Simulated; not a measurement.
**Cd2P3Br: one candidate structure**

Aim: relax Cd2P3Br from this start, ScCo3B2 type (P6/mmm, No. 191), and see where it ends.

Program: an electronic-structure code. Level of theory: DFT PBE, scalar-relativistic, plane waves, PAW. These are calculated values, not measurements.

## 1. Starting point

The structure is hexagonal, space group P6/mmm (No. 191). Conventional cell: a = 6.349 Å, b = 6.349 Å, c = 3.866 Å, α = 90.00°, β = 90.00°, γ = 120.00°. Cd (site symmetry -6m2) has 6 P at 2.66 Å and 3 Cd at 3.67 Å and 3 Br at 3.67 Å in its first shell of neighbours. P (site symmetry mmm) is surrounded by 4 Cd at 2.66 Å. Br (site symmetry 6/mmm) is surrounded by 6 Cd at 3.67 Å and 12 P at 3.72 Å.

Structure file:

```
Cd P Br
1.0
     6.34897    0.00000    0.00000
    -3.17448    5.49837    0.00000
     0.00000    0.00000    3.86600
Cd P Br
2 3 1
Direct
  0.33333 0.66667 0.00000
  0.66667 0.33333 0.00000
  0.50000 0.00000 0.50000
  0.50000 0.50000 0.50000
  0.00000 0.50000 0.50000
  0.00000 0.00000 0.00000
```

This is candidate A: ScCo3B2 type (P6/mmm, No. 191).

## 2. A first look at the start (candidate A)

input.yaml reads:

```yaml
crystal:
  lattice:
    - [6.3489661654, 0.0, 0.0]
    - [-3.1744830827, 5.498365987, 0.0]
    - [0.0, 0.0, 3.8659990304]
  atoms:
    - { symbol: Cd, position: [0.3333333333, 0.6666666667, 0.0] }
    - { symbol: Cd, position: [0.6666666667, 0.3333333333, 0.0] }
    - { symbol: P, position: [0.5, 0.0, 0.5] }
    - { symbol: P, position: [0.5, 0.5, 0.5] }
    - { symbol: P, position: [0.0, 0.5, 0.5] }
    - { symbol: Br, position: [0.0, 0.0, 0.0] }
basis:
  ecutwfc: 420
kpoints:
  mp_grid: { grid: [3, 3, 6] }
hamiltonian:
  xc: pbe
scf:
  occupations: { method: gaussian, width: 0.1 }
  lower_state_search: "off"
output:
  forces: true
  stress: true
  eigenvalues: true
```

Run with:

```bash
dft run input.yaml --threads 1 --pin off --max-ram 2560MiB --backend cpu --events-out ev --progress --plain --runs-dir out
```

The log of the run, cut to the lines that bear on the results:

```text
Warning: RAYON_NUM_THREADS=1 ignored (pool sized by the plan → 1); use --threads N
[...]
Pseudopotentials: kind: paw
Pseudopotential: Cd, paw, valence charge 20, recommended cutoff 420 eV (normal), Cd.paw
Pseudopotential: P, paw, valence charge 5, recommended cutoff 420 eV (normal), P.paw
Pseudopotential: Br, paw, valence charge 7, recommended cutoff 420 eV (normal), Br.paw
Functional definition: PBE
[...]
Crystal: 6 atoms, lattice volume = 134.958 Å³
Basis set: ecut = 420 eV, 2677 PW (Γ), exchange–correlation on 90×90×54 points (8 copies of the dense FFT grid, shifted against one another)
Bands: 38, of which v1, the nominal top of the filled ones, is band 31 counted from 1 (30 counted from 0)
Symmetry: 24 space group operations
[...]
SCF converged after 7 iterations
Free energy (F): -21555.624513 eV
[...]
E sigma→0 (E₀):  -21555.611694 eV
Entropy (-TS):   -0.025638 eV (-4.273 meV/atom)
Fermi energy:    7.876339 eV
[...]
--- Forces (eV/Å), atoms counted from 1 ---
  atom   1  Cd     0.00000000    -0.00000000     0.00000000
  atom   2  Cd     0.00000000     0.00000000     0.00000000
  atom   3  P      0.00000000     0.00000000     0.00000000
  atom   4  P      0.00000000     0.00000000     0.00000000
  atom   5  P      0.00000000     0.00000000     0.00000000
  atom   6  Br     0.00000000    -0.00000000     0.00000000
[...]
--- Stress (GPa, compression-positive) ---
       -2.040291      -0.000000       0.000000
       -0.000000      -2.040291       0.000000
        0.000000       0.000000       8.561013
  P = ⅓ Tr σ = 1.4935 GPa (14.935 kbar)
--- Band table (eV; the first three rows and the last of 12) ---
[...]
```

It took 4.6 s on 1 thread of Arm Neoverse V2, shared host; peak memory 0.38 GiB.

Read-out: pressure 1.5 GPa, largest force 0.00 eV/Å, gap on this mesh none (metal). The gap decides the next run's mesh: 6×6×10 points.

[end of part 1 of 3]
